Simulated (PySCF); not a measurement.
# Solver options tried on NiI2 (triplet), part 2 of 4

PySCF 2.14.0; each run moves one setting of the base script, with the edits that it forces.

### 3 DIIS space 20

Variant 1 changes DIIS space: default → 20.

input.py

```python
from pyscf import gto, scf, mcscf

mol = gto.M(
    atom='Ni 0 0 0; I 0 0 2.4834; I 0 0 -2.4834',
    basis='lanl2dz',
    ecp={'Ni': 'lanl2dz', 'I': 'lanl2dz'},
    charge=0,
    spin=2,
    verbose=4,
)
mf = scf.ROHF(mol)
mf.level_shift = 0.3
mf.diis_space = 20
mf = mf.newton()
mf.kernel()
mc = mcscf.CASSCF(mf, 4, 4)
mc.kernel()
mc.analyze()
mf.dip_moment()
print('orbital energies (hartree):', mf.mo_energy[..., max(0, mol.nelec[1]-3):mol.nelec[0]+3].round(4))
```

Started as:

```console
$ OMP_NUM_THREADS=1 python input.py
```

Log:

```text
PySCF version 2.14.0

[INPUT] verbose = 4
[INPUT] num. atoms = 3
[INPUT] num. electrons = 32
[INPUT] charge = 0
[INPUT] spin (= nelec alpha-beta = 2S) = 2
[INPUT] symmetry False subgroup None
[INPUT] Mole.unit = angstrom
[INPUT] Symbol           X                Y                Z      unit          X                Y                Z       unit  Magmom
[INPUT]  1 Ni     0.000000000000   0.000000000000   0.000000000000 AA    0.000000000000   0.000000000000   0.000000000000 Bohr   0.0
[INPUT]  2 I      0.000000000000   0.000000000000   2.483400000000 AA    0.000000000000   0.000000000000   4.692945857745 Bohr   0.0
[INPUT]  3 I      0.000000000000   0.000000000000  -2.483400000000 AA    0.000000000000   0.000000000000  -4.692945857745 Bohr   0.0

nuclear repulsion = 58.9182164852138
number of shells = 15
number of NR pGTOs = 69
number of NR cGTOs = 38
basis = lanl2dz
ecp = {'Ni': 'lanl2dz', 'I': 'lanl2dz'}

******** <class 'pyscf.soscf.newton_ah.SecondOrderROHF'> ********
method = SecondOrderROHF
initial guess = minao
damping factor = 0
level_shift factor = 0.3
DIIS = <class 'pyscf.scf.diis.CDIIS'>
diis_start_cycle = 1
diis_space = 20
diis_damp = 0
SCF conv_tol = 1e-09
SCF conv_tol_grad = None
SCF max_cycles = 50
direct_scf = True
direct_scf_tol = 1e-13
num. doubly occ = 15  num. singly occ = 2
******** <class 'pyscf.scf.rohf.ROHF'> Newton solver flags ********
SCF tol = 1e-09
conv_tol_grad = None
max. SCF cycles = 50
direct_scf = True
direct_scf_tol = 1e-13
max_cycle_inner = 12
max_stepsize = 0.05
ah_start_tol = 1e+09
ah_level_shift = 0
ah_conv_tol = 1e-12
ah_lindep = 1e-14
ah_start_cycle = 1
ah_max_cycle = 40
ah_grad_trust_region = 2.5
kf_interval = 4
kf_trust_region = 5
canonicalization = True
Set conv_tol_grad to 3.16228e-05

WARN: HOMO 0.327332651920009 >= LUMO 0.327332651920007

Initial guess E= -162.060271073287  |g|= 4.70427
macro= 0  E= -164.692856903508  delta_E= -2.63259  |g|= 2.94995  3 KF 15 JK
macro= 1  E= -169.107685795109  delta_E= -4.41483  |g|= 3.52857  2 KF 14 JK
macro= 2  E= -172.755137559607  delta_E= -3.64745  |g|= 4.53581  3 KF 15 JK
macro= 3  E= -181.4394899068  delta_E= -8.68435  |g|= 5.14409  3 KF 15 JK
macro= 4  E= -185.013275300638  delta_E= -3.57379  |g|= 2.86968  2 KF 14 JK
macro= 5  E= -187.426220452095  delta_E= -2.41295  |g|= 1.75033  3 KF 15 JK
macro= 6  E= -188.797040622451  delta_E= -1.37082  |g|= 1.05454  3 KF 15 JK
macro= 7  E= -189.72969449241  delta_E= -0.932654  |g|= 0.840718  2 KF 14 JK
macro= 8  E= -190.29889751696  delta_E= -0.569203  |g|= 0.278341  3 KF 17 JK
macro= 9  E= -190.582292158797  delta_E= -0.283395  |g|= 0.147073  3 KF 18 JK
macro= 10  E= -190.653502343763  delta_E= -0.0712102  |g|= 0.0766096  3 KF 20 JK
macro= 11  E= -190.688787897994  delta_E= -0.0352856  |g|= 0.043328  3 KF 21 JK
macro= 12  E= -190.695141548257  delta_E= -0.00635365  |g|= 0.00167173  4 KF 16 JK
macro= 13  E= -190.695141762297  delta_E= -2.14041e-07  |g|= 9.19123e-05  2 KF 10 JK
macro= 14  E= -190.695141762297  delta_E= 1.42109e-13  |g|= 9.30203e-06  1 KF 2 JK
Canonicalize SCF orbitals
macro X = 15  E=-190.695141762297  |g|= 9.30203e-06  total 41 KF 237 JK
converged SCF energy = -190.695141762297

******** <class 'pyscf.mcscf.mc1step.CASSCF'> ********
CAS (3e+1e, 4o), ncore = 14, nvir = 20
max_cycle_macro = 50
max_cycle_micro = 4
conv_tol = 1e-07
conv_tol_grad = None
orbital rotation max_stepsize = 0.02
orbital rotation threshold for CI restart = 0.01
augmented hessian ah_max_cycle = 30
augmented hessian ah_conv_tol = 1e-12
augmented hessian ah_linear dependence = 1e-14
augmented hessian ah_level shift = 1e-08
augmented hessian ah_start_tol = 2.5
augmented hessian ah_start_cycle = 3
augmented hessian ah_grad_trust_region = 3
kf_trust_region = 3
kf_interval = 4
ci_response_space = 4
ci_grad_trust_region = 3
with_dep4 0
natorb = False
canonicalization = True
sorting_mo_energy = False
ao2mo_level = 2
internal_rotation = False
******** <class 'pyscf.fci.direct_spin1.FCISolver'> ********
max. cycles = 50
conv_tol = 1e-08
davidson only = False
linear dependence = 1e-12
level shift = 0.001
max iter space = 12
nroots = 1
pspace_size = 400
spin = None
CASCI E = -190.695178087315  S^2 = 2.0000000
Set conv_tol_grad to 0.000316228
macro iter   1 (  6 JK    1 micro), CASSCF E = -190.695190634370  dE = -1.25470554e-05  S^2 = 2.0000000
               |grad[o]|=0.000121  |grad[c]|=0.000698  |ddm|=0.000129  |maxRot[o]|=0.0798
macro iter   2 (  6 JK    1 micro), CASSCF E = -190.695201524135  dE = -1.08897644e-05  S^2 = 2.0000000
               |grad[o]|=0.000118  |grad[c]|=0.000402  |ddm|=0.000158  |maxRot[o]|=0.0798
macro iter   3 (  6 JK    1 micro), CASSCF E = -190.695208067946  dE = -6.54381145e-06  S^2 = 2.0000000
               |grad[o]|=8.89e-05  |grad[c]|=0.000206  |ddm|=0.000112  |maxRot[o]|=0.0798
macro iter   4 (  4 JK    1 micro), CASSCF E = -190.695208956473  dE = -8.88526699e-07  S^2 = 2.0000000
               |grad[o]|=4.78e-05  |grad[c]|=9.01e-05  |ddm|=9.37e-06  |maxRot[o]|= 0.02
macro iter   5 (  6 JK    1 micro), CASSCF E = -190.695209292261  dE = -3.35787973e-07  S^2 = 2.0000000
               |grad[o]|=4.15e-05  |grad[c]|=0.00061  |ddm|=1.53e-05  |maxRot[o]|= 0.04
macro iter   6 (  6 JK    1 micro), CASSCF E = -190.695209766929  dE = -4.74668042e-07  S^2 = 2.0000000
               |grad[o]|=5.33e-05  |grad[c]|=0.00228  |ddm|=1.82e-05  |maxRot[o]|=0.0782
macro iter   7 (  6 JK    1 micro), CASSCF E = -190.695210565639  dE = -7.98709550e-07  S^2 = 2.0000000
               |grad[o]|=8.72e-05  |grad[c]|=0.0021  |ddm|=5.37e-05  |maxRot[o]|=0.0682
macro iter   8 (  6 JK    1 micro), CASSCF E = -190.695212149994  dE = -1.58435500e-06  S^2 = 2.0000000
               |grad[o]|=8.16e-05  |grad[c]|=0.00415  |ddm|=3.13e-05  |maxRot[o]|=0.0799
macro iter   9 (  6 JK    1 micro), CASSCF E = -190.695215051690  dE = -2.90169646e-06  S^2 = 2.0000000
               |grad[o]|=0.000119  |grad[c]|=0.00224  |ddm|=0.000311  |maxRot[o]|=0.0519
macro iter  10 (  7 JK    2 micro), CASSCF E = -190.695221120879  dE = -6.06918934e-06  S^2 = 2.0000000
               |grad[o]|=0.000147  |grad[c]|=0.00296  |ddm|=0.000914  |maxRot[o]|=0.0699
macro iter  11 (  7 JK    2 micro), CASSCF E = -190.695232283222  dE = -1.11623426e-05  S^2 = 2.0000000
               |grad[o]|=0.000207  |grad[c]|=0.000855  |ddm|=0.0018  |maxRot[o]|=0.0625
macro iter  12 ( 12 JK    3 micro), CASSCF E = -190.695323165020  dE = -9.08817977e-05  S^2 = 2.0000000
               |grad[o]|=0.00028  |grad[c]|=0.00978  |ddm|=0.00326  |maxRot[o]|=0.149
macro iter  13 (  7 JK    2 micro), CASSCF E = -190.695412259155  dE = -8.90941351e-05  S^2 = 2.0000000
               |grad[o]|=0.000615  |grad[c]|=0.00196  |ddm|=0.00113  |maxRot[o]|=0.0699
macro iter  14 ( 21 JK    4 micro), CASSCF E = -190.696063032178  dE = -6.50773023e-04  S^2 = 2.0000000
               |grad[o]|=0.000874  |grad[c]|=0.00969  |ddm|=0.0117  |maxRot[o]|=0.206
macro iter  15 ( 21 JK    4 micro), CASSCF E = -190.697553072344  dE = -1.49004017e-03  S^2 = 2.0000000
               |grad[o]|=0.00223  |grad[c]|=0.0201  |ddm|=0.00721  |maxRot[o]|=0.232
macro iter  16 ( 21 JK    4 micro), CASSCF E = -190.698492592852  dE = -9.39520509e-04  S^2 = 2.0000000
               |grad[o]|=0.00388  |grad[c]|=0.0118  |ddm|=0.00987  |maxRot[o]|= 0.12
macro iter  17 ( 21 JK    4 micro), CASSCF E = -190.699142289567  dE = -6.49696715e-04  S^2 = 2.0000000
               |grad[o]|=0.00377  |grad[c]|=0.0112  |ddm|=0.00248  |maxRot[o]|=0.135
macro iter  18 ( 21 JK    4 micro), CASSCF E = -190.699333348430  dE = -1.91058863e-04  S^2 = 2.0000000
               |grad[o]|=0.00321  |grad[c]|=0.0046  |ddm|=0.0073  |maxRot[o]|=0.0555
macro iter  19 ( 21 JK    4 micro), CASSCF E = -190.699575659839  dE = -2.42311409e-04  S^2 = 2.0000000
               |grad[o]|=0.00244  |grad[c]|=0.00774  |ddm|=0.0024  |maxRot[o]|=0.0836
macro iter  20 ( 12 JK    3 micro), CASSCF E = -190.699700820994  dE = -1.25161155e-04  S^2 = 2.0000000
               |grad[o]|=0.00198  |grad[c]|=0.0138  |ddm|=0.00994  |maxRot[o]|=0.141
macro iter  21 ( 21 JK    4 micro), CASSCF E = -190.699844422858  dE = -1.43601864e-04  S^2 = 2.0000000
               |grad[o]|=0.00169  |grad[c]|=0.00379  |ddm|=0.00196  |maxRot[o]|=0.0713
macro iter  22 ( 19 JK    4 micro), CASSCF E = -190.699911811049  dE = -6.73881909e-05  S^2 = 2.0000000
               |grad[o]|=0.00122  |grad[c]|=0.00192  |ddm|=0.00144  |maxRot[o]|=0.0491
macro iter  23 ( 20 JK    4 micro), CASSCF E = -190.699956032947  dE = -4.42218976e-05  S^2 = 2.0000000
               |grad[o]|=0.000775  |grad[c]|=0.00688  |ddm|=0.00441  |maxRot[o]|=0.0364
macro iter  24 ( 20 JK    4 micro), CASSCF E = -190.699968038741  dE = -1.20057943e-05  S^2 = 2.0000000
               |grad[o]|=0.000642  |grad[c]|=0.00211  |ddm|=0.00113  |maxRot[o]|=0.0696
macro iter  25 (  7 JK    2 micro), CASSCF E = -190.699979159044  dE = -1.11203026e-05  S^2 = 2.0000000
               |grad[o]|=0.000563  |grad[c]|=0.00157  |ddm|=0.00382  |maxRot[o]|=0.0669
macro iter  26 ( 10 JK    2 micro), CASSCF E = -190.699980057332  dE = -8.98288704e-07  S^2 = 2.0000000
               |grad[o]|=0.000391  |grad[c]|=9.56e-05  |ddm|=0.000234  |maxRot[o]|=0.00983
macro iter  27 ( 11 JK    2 micro), CASSCF E = -190.699980520361  dE = -4.63028726e-07  S^2 = 2.0000000
               |grad[o]|=0.000253  |grad[c]|=9.73e-05  |ddm|=0.000251  |maxRot[o]|=0.00781
macro iter  28 (  9 JK    2 micro), CASSCF E = -190.699980590766  dE = -7.04047238e-08  S^2 = 2.0000000
               |grad[o]|=0.000159  |grad[c]|=3.77e-05  |ddm|=0.000139  |maxRot[o]|=0.00286
1-step CASSCF converged in  28 macro (340 JK  69 micro) steps
CASSCF canonicalization
Density matrix diagonal elements [1.98862206 1.00000479 0.01137259 1.00000056]
CASSCF energy = -190.699980590766
CASCI E = -190.699980590766  E(CI) = -5.12539012144427  S^2 = 2.0000000
Natural occ [1.98875868 1.00000695 1.         0.01123437]
Natural orbital (expansion on meta-Lowdin AOs) in CAS space
               #1        #2        #3        #4
0 Ni 3s         -0.00689  -0.00154  -0.00001  -0.00119
0 Ni 4s          0.44820   0.11875   0.00129   0.59861
0 Ni 5s          0.01474   0.01076   0.00002   0.06390
0 Ni 3px        -0.00004   0.00000   0.00001  -0.00001
0 Ni 3py        -0.00014   0.00000   0.00002  -0.00005
0 Ni 3pz         0.00744  -0.00001  -0.00000   0.00153
0 Ni 4px        -0.00021  -0.00004  -0.00026  -0.00059
0 Ni 4py        -0.00036  -0.00014  -0.00085  -0.00077
0 Ni 4pz        -0.20214  -0.00057  -0.00001  -0.43904
0 Ni 5px        -0.00012  -0.00001  -0.00008  -0.00017
0 Ni 5py        -0.00022  -0.00005  -0.00027  -0.00030
0 Ni 5pz         0.02490  -0.00003  -0.00000   0.02064
0 Ni 3dxy        0.02737  -0.44417   0.10271  -0.00155
0 Ni 3dyz       -0.00962   0.14257   0.91552   0.00049
0 Ni 3dz^2       0.04452  -0.53171  -0.00624   0.09603
0 Ni 3dxz       -0.00267   0.03981   0.27650   0.00010
0 Ni 3dx2-y2    -0.04124   0.66972  -0.15194   0.00234
0 Ni 4dxy        0.00804  -0.08663   0.01999  -0.00372
0 Ni 4dyz       -0.00267   0.02560   0.16516   0.00161
0 Ni 4dz^2       0.04295  -0.09095  -0.00080   0.08601
0 Ni 4dxz       -0.00071   0.00714   0.04988   0.00061
0 Ni 4dx2-y2    -0.01211   0.13062  -0.02957   0.00561
1 I 5s          -0.05559   0.00148   0.00006  -0.08085
1 I 6s          -0.03358  -0.00145  -0.00001  -0.05793
1 I 5px         -0.00005  -0.00408  -0.02752  -0.00022
1 I 5py         -0.00011  -0.01458  -0.09112  -0.00096
1 I 5pz          0.10667  -0.02030  -0.00048   0.26222
1 I 6px         -0.00000  -0.00160  -0.01081  -0.00006
1 I 6py         -0.00002  -0.00572  -0.03581  -0.00035
1 I 6pz          0.05936  -0.01434  -0.00022   0.11645
2 I 5s           0.01293   0.00137   0.00006  -0.17199
2 I 6s          -0.03670  -0.00152  -0.00001  -0.11295
2 I 5px         -0.00107   0.00402   0.02718   0.00062
2 I 5py         -0.00186   0.01438   0.09000   0.00158
2 I 5pz          0.82104   0.02097   0.00047  -0.53027
2 I 6px         -0.00041   0.00157   0.01065  -0.00023
2 I 6py         -0.00073   0.00563   0.03525  -0.00013
2 I 6pz          0.23658   0.01465   0.00023   0.10943
<mo_coeff-mcscf|mo_coeff-hf>  1      1        0.99998821
<mo_coeff-mcscf|mo_coeff-hf>  2      2        0.99999889
<mo_coeff-mcscf|mo_coeff-hf>  3      3        0.99999992
<mo_coeff-mcscf|mo_coeff-hf>  4      4        0.99999892
<mo_coeff-mcscf|mo_coeff-hf>  5      5        0.92444377
<mo_coeff-mcscf|mo_coeff-hf>  6      6        0.91980363
<mo_coeff-mcscf|mo_coeff-hf>  7      7        0.99999966
<mo_coeff-mcscf|mo_coeff-hf>  8      8        0.99999989
<mo_coeff-mcscf|mo_coeff-hf>  9      9        0.99994101
<mo_coeff-mcscf|mo_coeff-hf>  10     10       0.72176755
<mo_coeff-mcscf|mo_coeff-hf>  10     11       0.69184412
<mo_coeff-mcscf|mo_coeff-hf>  11     12       0.95710441
<mo_coeff-mcscf|mo_coeff-hf>  12     13       0.99477982
<mo_coeff-mcscf|mo_coeff-hf>  13     14       0.95731336
<mo_coeff-mcscf|mo_coeff-hf>  14     15      -0.99477948
<mo_coeff-mcscf|mo_coeff-hf>  15     10       0.67028057
<mo_coeff-mcscf|mo_coeff-hf>  15     11      -0.70444900
<mo_coeff-mcscf|mo_coeff-hf>  16     16       0.99999882
<mo_coeff-mcscf|mo_coeff-hf>  17     17       0.73913280
<mo_coeff-mcscf|mo_coeff-hf>  17     24      -0.41621090
<mo_coeff-mcscf|mo_coeff-hf>  18     18       0.99999736
<mo_coeff-mcscf|mo_coeff-hf>  19     19       0.99999264
<mo_coeff-mcscf|mo_coeff-hf>  20     20       0.99999201
<mo_coeff-mcscf|mo_coeff-hf>  21     21       0.99999290
<mo_coeff-mcscf|mo_coeff-hf>  22     22       0.99999386
<mo_coeff-mcscf|mo_coeff-hf>  23     23       0.99999338
<mo_coeff-mcscf|mo_coeff-hf>  24     17       0.61684147
<mo_coeff-mcscf|mo_coeff-hf>  24     24       0.72320274
<mo_coeff-mcscf|mo_coeff-hf>  25     24      -0.52071400
<mo_coeff-mcscf|mo_coeff-hf>  25     25       0.81640513
<mo_coeff-mcscf|mo_coeff-hf>  26     26       0.99984154
<mo_coeff-mcscf|mo_coeff-hf>  27     27       0.99946848
<mo_coeff-mcscf|mo_coeff-hf>  28     28       0.92977064
<mo_coeff-mcscf|mo_coeff-hf>  29     29       0.99984923
<mo_coeff-mcscf|mo_coeff-hf>  30     30       0.99985091
<mo_coeff-mcscf|mo_coeff-hf>  31     31       0.99997664
<mo_coeff-mcscf|mo_coeff-hf>  32     32       0.99997582
<mo_coeff-mcscf|mo_coeff-hf>  33     33       0.99505361
<mo_coeff-mcscf|mo_coeff-hf>  34     34       0.99963638
<mo_coeff-mcscf|mo_coeff-hf>  35     35       0.98109981
<mo_coeff-mcscf|mo_coeff-hf>  36     36       0.99148099
<mo_coeff-mcscf|mo_coeff-hf>  37     37       0.99999682
<mo_coeff-mcscf|mo_coeff-hf>  38     38       0.99999866
** Largest CI components **
  [alpha occ-orbitals] [beta occ-orbitals]            CI coefficient
  [0 1 3]              [0]                             0.997001559099
 ** Mulliken pop on meta-lowdin orthogonal AOs  **
 ** Mulliken pop  **
pop of  0 Ni 3s           1.99999
pop of  0 Ni 4s           0.95330
pop of  0 Ni 5s           0.01137
pop of  0 Ni 3px          1.99986
pop of  0 Ni 3py          1.99984
pop of  0 Ni 3pz          1.99997
pop of  0 Ni 4px          0.10155
pop of  0 Ni 4py          0.10454
pop of  0 Ni 4pz          0.20918
pop of  0 Ni 5px          0.03892
pop of  0 Ni 5py          0.03903
pop of  0 Ni 5pz          0.04317
pop of  0 Ni 3dxy         1.70538
pop of  0 Ni 3dyz         1.06674
pop of  0 Ni 3dz^2        1.60933
pop of  0 Ni 3dxz         1.83298
pop of  0 Ni 3dx2-y2      1.44601
pop of  0 Ni 4dxy         0.07889
pop of  0 Ni 4dyz         0.06640
pop of  0 Ni 4dz^2        0.07806
pop of  0 Ni 4dxz         0.10101
pop of  0 Ni 4dx2-y2      0.06448
pop of  1 I 5s            1.65253
pop of  1 I 6s            0.22069
pop of  1 I 5px           1.67978
pop of  1 I 5py           1.66804
pop of  1 I 5pz           1.40027
pop of  1 I 6px           0.24099
pop of  1 I 6py           0.23968
pop of  1 I 6pz           0.13336
pop of  2 I 5s            1.65515
pop of  2 I 6s            0.22128
pop of  2 I 5px           1.68261
pop of  2 I 5py           1.67117
pop of  2 I 5pz           1.37588
pop of  2 I 6px           0.23996
pop of  2 I 6py           0.23870
pop of  2 I 6pz           0.12990
 ** Mulliken atomic charges  **
charge of    0Ni =      0.44999
charge of    1I =     -0.23533
charge of    2I =     -0.21465
Mulliken spin population analysis on meta-Lowdin AOs:
 ** Mulliken pop on meta-lowdin orthogonal AOs  **
 ** Mulliken pop  **
pop of  0 Ni 3s           0.00000
pop of  0 Ni 4s           0.02589
pop of  0 Ni 5s           0.00016
pop of  0 Ni 3px          0.00000
pop of  0 Ni 3py          0.00000
pop of  0 Ni 3pz          0.00000
pop of  0 Ni 4px          0.00000
pop of  0 Ni 4py          0.00000
pop of  0 Ni 4pz          0.00390
pop of  0 Ni 5px          0.00000
pop of  0 Ni 5py          0.00000
pop of  0 Ni 5pz          0.00002
pop of  0 Ni 3dxy         0.20779
pop of  0 Ni 3dyz         0.85835
pop of  0 Ni 3dz^2        0.28281
pop of  0 Ni 3dxz         0.07802
pop of  0 Ni 3dx2-y2      0.47151
pop of  0 Ni 4dxy         0.00790
pop of  0 Ni 4dyz         0.02793
pop of  0 Ni 4dz^2        0.00843
pop of  0 Ni 4dxz         0.00254
pop of  0 Ni 4dx2-y2      0.01793
pop of  1 I 5s            0.00020
pop of  1 I 6s            0.00009
pop of  1 I 5px           0.00077
pop of  1 I 5py           0.00851
pop of  1 I 5pz           0.00164
pop of  1 I 6px           0.00012
pop of  1 I 6py           0.00131
pop of  1 I 6pz           0.00051
pop of  2 I 5s           -0.00009
pop of  2 I 6s            0.00019
pop of  2 I 5px           0.00075
pop of  2 I 5py           0.00831
pop of  2 I 5pz          -0.01825
pop of  2 I 6px           0.00012
pop of  2 I 6py           0.00127
pop of  2 I 6pz           0.00135
 ** Mulliken atomic charges  **
charge of    0Ni =     16.00681
charge of    1I =      6.98685
charge of    2I =      7.00635
spop of 0 Ni 3s         0.00000
spop of 0 Ni 4s         0.02589
spop of 0 Ni 5s         0.00016
spop of 0 Ni 3px        0.00000
spop of 0 Ni 3py        0.00000
spop of 0 Ni 3pz        0.00000
spop of 0 Ni 4px        0.00000
spop of 0 Ni 4py        0.00000
spop of 0 Ni 4pz        0.00390
spop of 0 Ni 5px        0.00000
spop of 0 Ni 5py        0.00000
spop of 0 Ni 5pz        0.00002
spop of 0 Ni 3dxy       0.20779
spop of 0 Ni 3dyz       0.85835
spop of 0 Ni 3dz^2      0.28281
spop of 0 Ni 3dxz       0.07802
spop of 0 Ni 3dx2-y2    0.47151
spop of 0 Ni 4dxy       0.00790
spop of 0 Ni 4dyz       0.02793
spop of 0 Ni 4dz^2      0.00843
spop of 0 Ni 4dxz       0.00254
spop of 0 Ni 4dx2-y2    0.01793
spop of 1 I 5s          0.00020
spop of 1 I 6s          0.00009
spop of 1 I 5px         0.00077
spop of 1 I 5py         0.00851
spop of 1 I 5pz         0.00164
spop of 1 I 6px         0.00012
spop of 1 I 6py         0.00131
spop of 1 I 6pz         0.00051
spop of 2 I 5s         -0.00009
spop of 2 I 6s          0.00019
spop of 2 I 5px         0.00075
spop of 2 I 5py         0.00831
spop of 2 I 5pz        -0.01825
spop of 2 I 6px         0.00012
spop of 2 I 6py         0.00127
spop of 2 I 6pz         0.00135
Mulliken atomic spins:
spin of  0Ni =      1.99319
spin of  1I =      0.01315
spin of  2I =     -0.00635
Dipole moment(X, Y, Z, Debye): -0.00002, -0.00001, -0.00002
orbital energies (hartree): [-0.393  -0.3921 -0.3795 -0.3737  0.0193 -0.3691  0.0376  0.0385]
```

Run time: 18 s. Hardware: 1 thread of Arm Neoverse N1, shared host.

Result: E(SCF) = -190.695142 Eh (no change), 15 macro-iterations, E(CAS) − E(SCF) = -0.00484 Eh, μ = 0.00 D (of the SCF density).

Natural occupations of the active orbitals: 1.99, 1.00, 1.00, 0.01. All lie within 0.1 of a whole number.

(Part 2 of 4 ends here.)
